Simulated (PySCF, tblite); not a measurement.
# C₅H₉B₂NS: geometry, infrared bands and NMR shifts

Wanted: the infrared bands and NMR shifts of C₅H₉B₂NS (`C#CCB1NB[C@@H](C)S1`), by calculation.

Computed with tblite 0.8.0 and PySCF 2.14.0, with density-fitted response routines of our own, on a single molecule in the gas phase. Atoms are numbered from 0 throughout.

## Step 1: The molecule as given

18 atoms, charge 0, multiplicity 1; geometry from: force field or distance geometry start.

Bonds of the start (Å): C0–C1 1.21, C1–C2 1.46, C2–B3 1.60, B3–N4 1.53, N4–B5 1.52, B5–C6 1.60, C6–C7 1.53, C6–S8 1.82, S8–B3 1.87, C0–H9 1.07, C2–H10 1.10, C2–H11 1.10, N4–H12 1.04, B5–H13 1.17, C6–H14 1.11, C7–H15 1.10, C7–H16 1.11, C7–H17 1.12.

## Step 2: Geometry optimisation with GFN2-xTB

What the job is given:

```
{"job": {"kind": "relax", "xc": "GFN2-xTB", "basis": "xTB"}, "charge": 0, "multiplicity": 1}
C      1.723600     1.054900     2.053400
C      1.942400     0.290100     1.148200
C      2.242400    -0.657500     0.073900
B      0.890900    -1.036600    -0.699500
N     -0.135300    -1.893700     0.046700
B     -1.409400    -1.066600    -0.070900
C     -1.391400     0.197800    -1.047500
C     -1.540600     1.506700    -0.266500
S      0.192600     0.163400    -1.948900
H      1.505300     1.734600     2.844700
H      2.693400    -1.572100     0.489300
H      2.938600    -0.188900    -0.641200
H     -0.288100    -2.758100    -0.512900
H     -2.375100    -1.375200     0.520700
H     -2.226200     0.103000    -1.771300
H     -1.533000     2.359700    -0.965100
H     -0.720400     1.633500     0.464700
H     -2.518400     1.511000     0.270700
```

The run is started by

```
$ OMP_NUM_THREADS=1 python probes_run.py task.json out
```

This one command runs all jobs of the session in turn.

What it wrote:

```text
step      E/eV     max force
  0    -649.52741    3.754
  1    -649.83827    2.620
  2    -650.00387    5.245
  3    -650.16093    3.521
  4    -650.27202    1.523
  5    -650.36926    1.109
  6    -650.48323    1.809
  7    -650.55928    1.430
  8    -650.72034    0.973
  9    -650.76801    0.645
 10    -650.82654    0.765
 11    -650.88478    0.640
 12    -650.92743    0.647
 13    -650.95258    0.614
 14    -650.97988    0.504
 15    -651.00426    0.482
 16    -651.03395    0.483
 17    -651.06581    0.452
 18    -651.09365    0.467
 19    -651.11949    0.426
 20    -651.14709    0.435
 21    -651.17520    0.438
 22    -651.19554    0.267
 23    -651.20621    0.274
 24    -651.21338    0.243
 25    -651.22032    0.216
 26    -651.22611    0.165
 27    -651.22963    0.119
 28    -651.23278    0.122
 29    -651.23654    0.148
 30    -651.23954    0.136
 31    -651.24163    0.125
 32    -651.24340    0.116
 33    -651.24573    0.143
 34    -651.24894    0.173
 35    -651.25308    0.182
 36    -651.25765    0.156
 37    -651.26188    0.149
 38    -651.26527    0.138
 39    -651.26776    0.121
 40    -651.26987    0.131
 41    -651.27253    0.138
 42    -651.27577    0.124
 43    -651.27894    0.139
 44    -651.28176    0.131
 45    -651.28502    0.126
 46    -651.28936    0.183
 47    -651.29457    0.201
 48    -651.29986    0.186
 49    -651.30487    0.188
 50    -651.31044    0.168
 51    -651.31802    0.199
 52    -651.32695    0.241
 53    -651.33314    0.257
 54    -651.33080    0.691
 55    -651.34203    0.277
 56    -651.34739    0.157
 57    -651.35758    0.146
 58    -651.36414    0.147
 59    -651.36771    0.171
 60    -651.37138    0.135
 61    -651.37499    0.142
 62    -651.37806    0.198
 63    -651.38076    0.129
 64    -651.38368    0.149
 65    -651.38756    0.138
 66    -651.39151    0.122
 67    -651.39430    0.150
 68    -651.39578    0.082
 69    -651.39658    0.118
 70    -651.39728    0.141
 71    -651.39821    0.147
 72    -651.39915    0.120
 73    -651.39995    0.064
 74    -651.40060    0.054
 75    -651.40122    0.063
 76    -651.40194    0.099
 77    -651.40277    0.085
 78    -651.40353    0.058
 79    -651.40420    0.074
 80    -651.40494    0.074
 81    -651.40588    0.157
 82    -651.40692    0.144
 83    -651.40799    0.099
 84    -651.40905    0.080
 85    -651.40984    0.132
 86    -651.41044    0.142
 87    -651.41114    0.148
 88    -651.41184    0.133
 89    -651.41267    0.131
 90    -651.41341    0.085
 91    -651.41386    0.051
 92    -651.41410    0.035
 93    -651.41428    0.025
 94    -651.41447    0.027
 95    -651.41463    0.025
 96    -651.41475    0.028
 97    -651.41484    0.022
 98    -651.41493    0.025
 99    -651.41500    0.034
100    -651.41506    0.027
101    -651.41512    0.015
102    -651.41517    0.014
103    -651.41522    0.019
104    -651.41527    0.025
105    -651.41533    0.020
106    -651.41539    0.017
107    -651.41546    0.016
108    -651.41552    0.016
109    -651.41557    0.015
110    -651.41560    0.017
111    -651.41564    0.019
112    -651.41569    0.018
113    -651.41574    0.023
114    -651.41579    0.024
115    -651.41586    0.021
116    -651.41596    0.026
117    -651.41615    0.036
118    -651.41651    0.054
119    -651.41710    0.067
120    -651.41791    0.065
121    -651.41891    0.072
122    -651.42002    0.098
123    -651.42144    0.113
124    -651.42290    0.251
125    -651.42292    0.163
126    -651.42615    0.157
127    -651.42744    0.156
128    -651.42900    0.121
129    -651.43023    0.219
130    -651.43153    0.229
131    -651.43243    0.171
132    -651.43360    0.164
133    -651.43442    0.140
134    -651.43579    0.079
135    -651.43695    0.110
136    -651.43872    0.115
137    -651.43664    0.558
138    -651.44113    0.068
139    -651.44260    0.073
140    -651.44405    0.388
141    -651.44620    0.089
142    -651.44791    0.092
143    -651.44939    0.327
144    -651.45165    0.071
145    -651.45305    0.066
146    -651.45255    0.524
147    -651.45536    0.107
148    -651.45635    0.141
149    -651.45647    0.480
150    -651.45901    0.189
151    -651.46011    0.172
152    -651.46157    0.165
153    -651.46350    0.066
154    -651.46510    0.061
155    -651.46595    0.412
156    -651.46828    0.067
157    -651.46952    0.063
158    -651.46839    0.312
159    -651.47133    0.121
160    -651.47209    0.033
161    -651.47237    0.151
162    -651.47337    0.051
163    -651.47380    0.034
164    -651.47446    0.135
165    -651.47493    0.068
166    -651.47517    0.043
167    -651.47545    0.129
168    -651.47568    0.041
169    -651.47583    0.038
170    -651.47613    0.034
171    -651.47637    0.047
172    -651.47653    0.025
173    -651.47666    0.022
174    -651.47676    0.026
175    -651.47683    0.022
176    -651.47691    0.019
177    -651.47702    0.030
178    -651.47709    0.029
179    -651.47716    0.020
180    -651.47722    0.016
181    -651.47725    0.015
182    -651.47728    0.017
183    -651.47732    0.027
184    -651.47735    0.023
185    -651.47739    0.032
186    -651.47742    0.028
187    -651.47745    0.023
188    -651.47747    0.021
189    -651.47749    0.016
190    -651.47751    0.013
191    -651.47752    0.009
```

Step by step: (not every step is listed)

```
step  energy from step 0 (eV)  largest force (eV/Å)
   0                   0.0000                3.7538
   1                  -0.3109                2.6204
   2                  -0.4765                5.2448
   3                  -0.6335                3.5214
   4                  -0.7446                1.5226
   5                  -0.8419                1.1090
   6                  -0.9558                1.8094
   7                  -1.0319                1.4303
   8                  -1.1929                0.9733
  25                  -1.6929                0.2164
  42                  -1.7484                0.1237
  59                  -1.8403                0.1707
  76                  -1.8745                0.0986
  93                  -1.8869                0.0252
 110                  -1.8882                0.0171
 127                  -1.9000                0.1559
 144                  -1.9242                0.0709
 161                  -1.9450                0.1508
 178                  -1.9497                0.0288
 186                  -1.9500                0.0280
 187                  -1.9500                0.0231
 188                  -1.9501                0.0215
 189                  -1.9501                0.0158
 190                  -1.9501                0.0132
 191                  -1.9501                0.0090
```

Distances of close pairs at the start and the end, largest changes first:

```
  bond  before (Å)  after (Å)  change (Å)
 N4–B5       1.524      1.398      -0.126
 B3–N4       1.531      1.429      -0.102
 B3–S8       1.868      1.779      -0.089
 C6–S8       1.823      1.854      +0.031
N4–H12       1.041      1.010      -0.031
C7–H17       1.116      1.088      -0.027
C7–H16       1.106      1.088      -0.018
 C0–H9       1.066      1.049      -0.017
```

The next job starts from the end point, and lists it.

## Step 3: Infrared spectrum with GFN2-xTB

What the job is given:

```
{"job": {"kind": "ir", "xc": "GFN2-xTB", "basis": "xTB"}, "charge": 0, "multiplicity": 1}
C      3.068865    -0.973491     2.371998
C      2.806336    -0.554500     1.281577
C      2.416583    -0.064033    -0.023813
B      0.842120    -0.097838    -0.253119
N     -0.095298    -0.544776     0.729094
B     -1.448594    -0.526759     0.380510
C     -1.662808     0.014641    -1.098553
C     -2.560590     1.242039    -1.227892
S      0.027316     0.402098    -1.753593
H      3.340790    -1.333441     3.318703
H      2.923879    -0.663790    -0.786417
H      2.796626     0.955997    -0.139938
H      0.241430    -0.856190     1.629506
H     -2.307962    -0.862746     1.095663
H     -2.043555    -0.763779    -1.767121
H     -2.607895     1.579688    -2.261169
H     -2.180212     2.057080    -0.615666
H     -3.565791     0.996118    -0.891426
```

What it wrote:

```text
mode    cm-1     km/mol
  1      23.9      1.90
  2      68.7      3.11
  3      90.9      1.05
  4     167.0      1.28
  5     211.2      0.48
  6     223.5      0.39
  7     283.6      0.95
  8     291.5      1.49
  9     332.7      0.70
 10     377.2      2.48
 11     406.4      4.35
 12     462.2      0.31
 13     585.1      1.88
 14     618.4     20.84
 15     633.8     36.22
 16     642.9      2.45
 17     697.4     10.00
 18     706.6     12.09
 19     784.5      2.05
 20     826.1    178.05
 21     852.5      3.56
 22     919.1      8.07
 23     978.8     24.35
 24     992.0      5.32
 25    1032.9     17.91
 26    1046.2    123.29
 27    1086.4     10.22
 28    1110.8      1.27
 29    1148.1     10.98
 30    1183.2     32.79
 31    1242.3     17.79
 32    1245.1     42.95
 33    1261.9     93.42
 34    1336.5    342.43
 35    1401.7      3.02
 36    1428.6      4.89
 37    1488.5      5.70
 38    1499.7      2.14
 39    2292.5     43.25
 40    2663.7    156.72
 41    2929.4     19.97
 42    2933.4     20.94
 43    2956.4     24.72
 44    3023.7     36.50
 45    3026.4     27.17
 46    3034.0     14.97
 47    3398.8      2.60
 48    3433.4      1.23
```

Which atoms move in the most intense modes:

```
cm⁻¹  km/mol                                atoms
 826   178.1                    H12 47 %, N4 13 %
1046   123.3                              B3 25 %
1245    43.0          C2 29 %, H10 27 %, H11 26 %
1262    93.4  B5 22 %, H14 14 %, B3 14 %, C6 13 %
1336   342.4                     N4 47 %, B5 32 %
2292    43.2                     C1 59 %, C0 31 %
2664   156.7                             H13 92 %
3024    36.5                             H17 81 %
```

## Step 4: Shielding tensors: PBE0/pcSseg-1

Settings changed since step 3:

```diff
@@ -1,2 +1,2 @@
-{"job": {"kind": "ir", "xc": "GFN2-xTB", "basis": "xTB"}, "charge": 0, "multiplicity": 1}
+{"job": {"kind": "nmr", "xc": "PBE0", "basis": "pcSseg-1"}, "charge": 0, "multiplicity": 1}
 C      3.068865    -0.973491     2.371998
```

With the program's defaults for keys left out, this is: GIAO PBE0/pcSseg-1 NMR shielding, non-relativistic, gas phase.

What it wrote:

```text
coarse grid: 15872 points
cycle   1  E = -697.9729529900  dE =  1.223e+00  |g| = 4.867e-01  |ddm| = 4.037e+00
cycle   2  E = -697.9767225431  dE = -3.770e-03  |g| = 4.973e-01  |ddm| = 1.005e+00
cycle   3  E = -698.0329595906  dE = -5.624e-02  |g| = 9.718e-02  |ddm| = 4.366e-01
cycle   4  E = -698.0349386307  dE = -1.979e-03  |g| = 3.195e-02  |ddm| = 1.064e-01
cycle   5  E = -698.0351267205  dE = -1.881e-04  |g| = 1.488e-02  |ddm| = 3.035e-02
cycle   6  E = -698.0351743608  dE = -4.764e-05  |g| = 5.176e-03  |ddm| = 1.358e-02
cycle   7  E = -698.0351805020  dE = -6.141e-06  |g| = 1.238e-03  |ddm| = 4.377e-03
final grid: 149544 points
cycle   8  E = -698.0860584043  dE = -4.404e-05  |g| = 9.959e-03  |ddm| = 4.211e-02
cycle   9  E = -698.0860411067  dE =  1.730e-05  |g| = 1.299e-02  |ddm| = 2.040e-02
cycle  10  E = -698.0860826989  dE = -4.159e-05  |g| = 1.202e-03  |ddm| = 1.275e-02
cycle  11  E = -698.0860830560  dE = -3.571e-07  |g| = 2.518e-04  |ddm| = 1.325e-03
cycle  12  E = -698.0860830663  dE = -1.026e-08  |g| = 1.353e-04  |ddm| = 2.662e-04
cycle  13  E = -698.0860830701  dE = -3.837e-09  |g| = 5.351e-05  |ddm| = 1.271e-04
cycle  14  E = -698.0860830708  dE = -6.892e-10  |g| = 1.391e-05  |ddm| = 4.756e-05
converged SCF energy = -698.0860830708

GIAO shielding tensors (ppm)
atom      isotropic    diamagn.    paramagn.     s11        s22        s33       span
  0 C      112.928     255.907    -142.979     40.344     40.723    257.716    217.372
  1 C       99.101     262.735    -163.635     -3.707      6.882    294.128    297.835
  2 C      177.875     251.955     -74.080    168.516    172.369    192.740     24.224
  3 B       45.718     192.490    -146.772     -3.523     47.139     93.537     97.060
  4 N       87.975     326.113    -238.138    -28.187     86.075    206.038    234.225
  5 B       48.754     193.979    -145.226      5.949     33.141    107.171    101.222
  6 C      136.067     257.918    -121.850    110.238    136.129    161.835     51.597
  7 C      167.989     245.755     -77.766    150.512    166.909    186.546     36.034
  8 S      447.526    1061.149    -613.624    296.620    498.755    547.202    250.583
  9 H       30.294      33.448      -3.154     24.634     25.281     40.966     16.333
 10 H       29.330      26.254       3.076     23.156     29.710     35.125     11.969
 11 H       29.306      27.151       2.155     23.278     29.621     35.019     11.742
 12 H       24.260      33.716      -9.456     19.262     24.644     28.874      9.611
 13 H       25.892      31.038      -5.145     24.522     25.236     27.920      3.399
 14 H       28.396      32.808      -4.412     22.706     27.675     34.807     12.101
 15 H       29.963      28.856       1.107     24.997     28.374     36.518     11.521
 16 H       30.754      30.029       0.725     26.400     29.584     36.277      9.876
 17 H       30.037      28.104       1.932     24.941     27.107     38.062     13.121
```

Run time: 66 s. Hardware: 1 thread of Arm Neoverse N1, shared host; peak memory 0.92 GiB.

The references, computed at this level on geometries of the same kind, shield at (ppm): 1H TMS 31.72, 13C TMS 186.9, 15N NH3 267.7, 11B BF3·OEt2 100.1, 33S CS2 504. Their shielding less the atom's gives the shift. The references are single molecules in the gas phase, so shifts against H2O, NH3, PH3, H3PO4 or CFCl3 are not on the usual liquid scales and can be off by tens of ppm. Atoms listed in one row are averaged.

```
        atoms                                                 environment  σ (ppm)  δ (ppm)  δ scaled to CDCl3
           C1                                               alkyne carbon     99.1     87.8               83.8
           C0                                      terminal alkyne carbon    112.9     74.0               70.3
           C6                                    sp3 CH bonded to B and S    136.1     50.9               43.3
           C7                                               methyl carbon    168.0     18.9               16.6
           C2                             propargylic sp3 CH2 bonded to B    177.9      9.1                6.9
          H12  hydrogen on a nitrogen bonded to 2 B, in a 5-membered ring    24.26     7.46                  –
          H13    hydrogen on a boron bonded to C, N, in a 5-membered ring    25.89     5.82                  –
          H14                     hydrogen on an sp3 CH bonded to B and S    28.40     3.32               3.24
          H11               hydrogen on a propargylic sp3 CH2 bonded to B    29.31     2.41               2.38
          H10               hydrogen on a propargylic sp3 CH2 bonded to B    29.33     2.39               2.36
H15, H16, H17                                 hydrogen on a methyl carbon    30.25     1.47               1.49
           H9                        hydrogen on a terminal alkyne carbon    30.29     1.42               1.45
           B3               boron bonded to C, N, S, in a 5-membered ring     45.7     54.4                  –
           B5               boron bonded to C, N, H, in a 5-membered ring     48.8     51.3                  –
           N4             nitrogen bonded to 2 B, H, in a 5-membered ring     88.0    179.8                  –
           S8                 sulfur bonded to C, B, in a 5-membered ring      448       56                  –
```

The scaled column applies a straight-line fit of computed shieldings to shifts measured in CDCl3, with any fitted terms for Cl, Br or S neighbours (root-mean-square error 0.16 ppm for H, 1.9 ppm for C).

The run also stored atomic charges by several schemes (e):

```
atoms  Mulliken    IAO  Hirshfeld  ESP fit
   C0     -0.41  -0.28      -0.13    -0.46
   C1      0.10  -0.01      -0.04    -0.07
   C2     -0.34  -0.42      -0.12    -0.03
   B3      0.52   0.16       0.15     0.20
   N4     -0.50  -0.42      -0.21    -0.31
   B5      0.43   0.17       0.16    -0.01
   C6     -0.60  -0.30      -0.08     0.40
   C7     -0.22  -0.40      -0.12    -0.49
   S8     -0.14   0.05      -0.04    -0.37
```

Mayer bond orders: C0–C1 2.56, C1–C2 1.14, C2–B3 0.91, B3–N4 1.13, N4–B5 1.28, B5–C6 0.86, C6–C7 1.01, C6–S8 1.00, S8–B3 1.21.

Ring of atoms B3, N4, B5, C6, S8: NICS(0) -3.6, NICS(1) -3.9, NICS(1)zz -3.8 ppm (means of both faces).

## Step 5: Summary of results

| quantity | value |
| --- | --- |
| strongest single infrared mode (GFN2-xTB) | 1336 cm⁻¹, 342 km/mol |
| zero-point energy (GFN2-xTB) | 84.9 kcal/mol |
| 13C shifts against TMS (PBE0/pcSseg-1) | 87.8, 74.0, 50.9, 18.9, 9.1 ppm |
| 1H shifts against TMS (PBE0/pcSseg-1, means over atoms taken as alike) | 7.46, 5.82, 3.32, 2.41, 2.39, 1.47, 1.42 ppm |
| 11B shifts against BF3·OEt2 (PBE0/pcSseg-1) | 54.4, 51.3 ppm |
| 15N shifts against NH3 (PBE0/pcSseg-1) | 179.8 ppm |
| 33S shifts against CS2 (PBE0/pcSseg-1) | 56 ppm |

**Reading.** The optimisation took 191 steps and gained 1.950 eV; among the close pairs (by a distance rule), N4–B5 changed most, from 1.524 to 1.398 Å. No mode is imaginary among the 48: a minimum at this level. The strongest single mode, at 1336 cm⁻¹, moves mainly N4 and B5. GFN2-xTB is a fitted tight-binding method: band positions and strengths are rough. Its intensities can rank the bands wrongly. At PBE0/pcSseg-1: The largest span, 298 ppm, is at C1, where the paramagnetic term is -164 ppm.
